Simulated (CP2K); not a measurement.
# AM1 run of SnH2F (SMILES [F][SnH2])

Aim: the vertical ionisation energy of SnH2F at AM1, from 2 runs. 

Program for the calculation: CP2K 2026.2.

5 further runs of the same task are left out: 5 set aside as unsound or not needed. Runs told in other sessions of the task aren't counted.

## Step 1: The system as given

SnH2F has 4 atoms, charge 0, and is taken as a doublet. SMILES: `[F][SnH2]`. Geometry: relaxed at PBE0-D4/def2-TZVP.

Bond lengths: F1–Sn2 1.932 Å, Sn2–H3 1.726 Å, Sn2–H4 1.726 Å. Angles: F1–Sn2–H3 103.3°, F1–Sn2–H4 103.3°, H3–Sn2–H4 113.3°.

## Step 2: The energy at AM1

molecule.inp

```
&GLOBAL
 PROJECT molecule
 RUN_TYPE ENERGY
 PRINT_LEVEL MEDIUM
&END

&FORCE_EVAL
 METHOD QUICKSTEP
 &DFT
  CHARGE 0
  MULTIPLICITY 2
  UKS T
  &QS
   METHOD AM1
   EPS_DEFAULT 1.0E-10
   &SE
    &COULOMB
     CUTOFF [angstrom] 50
     RC_RANGE [angstrom] 0
    &END
    &EXCHANGE
     CUTOFF [angstrom] 50
     RC_RANGE [angstrom] 0
    &END
   &END
  &END
  &POISSON
   PERIODIC NONE
   POISSON_SOLVER ANALYTIC
  &END
  &SCF
   SCF_GUESS ATOMIC
   EPS_SCF 1.0E-06
   MAX_SCF 100
   &DIAGONALIZATION
    ALGORITHM STANDARD
   &END
   &MIXING
    METHOD DIRECT_P_MIXING
    ALPHA 0.4
   &END
  &END
  &PRINT
   &MOMENTS
    PERIODIC F
    REFERENCE COM
    MAX_MOMENT 1
   &END
   &MO ON
    ENERGIES T
    OCCUPATION_NUMBERS T
    NDIGITS 6
    &EACH
     QS_SCF 0
    &END
    ADD_LAST NUMERIC
   &END
   &HIRSHFELD OFF
   &END
  &END
 &END
 &SUBSYS
  &CELL
   ABC [angstrom] 12.7 12.5 11.4
   PERIODIC NONE
  &END
  &COORD
   F     -1.552600    -0.190000     0.640700
   Sn     0.028300    -0.242200    -0.468300
   H      1.184100    -1.054400     0.524100
   H      0.395700     1.426200    -0.716700
  &END
  &TOPOLOGY
   &CENTER_COORDINATES
   &END
  &END
 &END
&END
```

On the command line:

```sh
$ OMP_NUM_THREADS=1 cp2k.psmp -i molecule.inp > molecule.out 2>&1
```

Standard output:

```text
CP2K| version string:                                       CP2K version 2026.2
[...]
 GLOBAL| Method name                                                        CP2K
[...]
 GLOBAL| Run type                                                         ENERGY
[...]
                             - Atoms:                                          4
[...]
                             - Spherical basis functions:                     10
[...]
 Number of electrons:                                                          7
[...]
     1 P_Mix/Diag. 0.40E+00    0.0     0.44267988       -20.1201064902 -2.01E+01
[...]
    20 DIIS/Diag.  0.35E-06    0.0     0.00000072       -21.8373330276 -1.72E-11
  *** SCF run converged in    20 steps ***
  Core-core repulsion energy [eV]:                            311.25334925479353
  Core Hamiltonian energy [eV]:                              -990.78632666563942
  Two-electron integral energy [eV]:                          170.61785198404903
  Electronic energy [eV]:                                    -905.47740067361485
  Total energy [eV]:                                         -594.22405141882143
  Atomic reference energy [eV]:                               594.24093970235094
  Heat of formation [kcal/mol]:                                 0.38945310098616
[...]
 SE_DIPOLE| Moment [Debye]         -1.75377057       0.61733889       2.34891068
 SE_DIPOLE| Derivative [a.u.]       0.00000000       0.00000000       0.00000000
 ENERGY| Total FORCE_EVAL ( QS ) energy [hartree]            -21.837333027649361
[...]
```

Run time: 0.95 s. Hardware: 1 thread of Intel Xeon 6975P-C (Granite Rapids), shared host; peak memory 0.19 GiB.

## Step 3: The singlet cation at the same level

job.inp

```
&global
    project job
    run_type ENERGY
    print_level MEDIUM
&end global
&force_eval
    method QUICKSTEP
    &dft
        charge 1
        &qs
            method AM1
            eps_default 1.0E-10
            &se
                &coulomb
                    cutoff [angstrom] 50
                    rc_range [angstrom] 0
                &end coulomb
                &exchange
                    cutoff [angstrom] 50
                    rc_range [angstrom] 0
                &end exchange
            &end se
        &end qs
        ! cluster boundary conditions
        &poisson
            periodic NONE
            poisson_solver ANALYTIC
        &end poisson
        &scf
            scf_guess ATOMIC
            eps_scf 1.0E-06
            max_scf 100
            &diagonalization
                algorithm STANDARD
            &end diagonalization
            &mixing
                method DIRECT_P_MIXING
                alpha 0.4
            &end mixing
        &end scf
        ! extra output
        &print
            &moments
                periodic F
                reference COM
                max_moment 1
            &end moments
            &mo ON
                energies T
                occupation_numbers T
                ndigits 6
                &each
                    qs_scf 0
                &end each
                add_last NUMERIC
            &end mo
            &hirshfeld OFF
            &end hirshfeld
        &end print
    &end dft
    ! structure
    &subsys
        &cell
            abc 12.7 12.5 11.4
            periodic NONE
        &end cell
        &coord
            F     -1.552600    -0.190000     0.640700
            Sn     0.028300    -0.242200    -0.468300
            H      1.184100    -1.054400     0.524100
            H      0.395700     1.426200    -0.716700
        &end coord
        &topology
            &center_coordinates
            &end center_coordinates
        &end topology
    &end subsys
&end force_eval
```

On the command line:

```sh
$ OMP_NUM_THREADS=1 cp2k.psmp -i job.inp -o job.out
```

Standard output:

```text
CP2K| version string:                                       CP2K version 2026.2
[...]
 GLOBAL| Method name                                                        CP2K
[...]
 GLOBAL| Run type                                                         ENERGY
[...]
                             - Atoms:                                          4
[...]
                             - Spherical basis functions:                     10
[...]
 Number of electrons:                                                         12
[...]
     1 P_Mix/Diag. 0.40E+00    0.0     0.69005202       -19.5496109270 -1.95E+01
[...]
    17 DIIS/Diag.  0.30E-06    0.0     0.00000096       -21.4951635275 -8.51E-12
  *** SCF run converged in    17 steps ***
  Core-core repulsion energy [eV]:                            311.25334925479353
  Core Hamiltonian energy [eV]:                              -959.69315000794325
  Two-electron integral energy [eV]:                          127.05330989122103
  Electronic energy [eV]:                                    -896.16649506233273
  Total energy [eV]:                                         -584.91314580753919
  Atomic reference energy [eV]:                               594.24093970235094
  Heat of formation [kcal/mol]:                               215.10405432005510
[...]
 SE_DIPOLE| Moment [Debye]         -2.66963179       0.61504797       2.92608398
 SE_DIPOLE| Derivative [a.u.]       0.00000000       0.00000000       0.00000000
 ENERGY| Total FORCE_EVAL ( QS ) energy [hartree]            -21.495163527547334
[...]
```

It took 0.99 s on 1 thread of Intel Xeon 6975P-C (Granite Rapids), shared host; peak memory 0.19 GiB.

## Step 4: Results

At AM1:

| quantity | value |
| --- | --- |
| doublet SnH2F: total energy | -21.83733 Eh |
| doublet SnH2F: dipole moment | 3.00 D |
| doublet SnH2F: HOMO energy (highest over α and β) | -9.52 eV |
| doublet SnH2F: heat of formation | 0.4 kcal/mol |
| singlet cation: total energy | -21.49516 Eh |
| singlet cation: HOMO energy | -17.40 eV |
| singlet cation: heat of formation | 215.1 kcal/mol |
| vertical ionisation energy (to the singlet cation) | 9.311 eV |

In words: The vertical ionisation energy comes to 9.31 eV (215 kcal/mol). Only the singlet of the ionised species was computed; a triplet could lie lower.
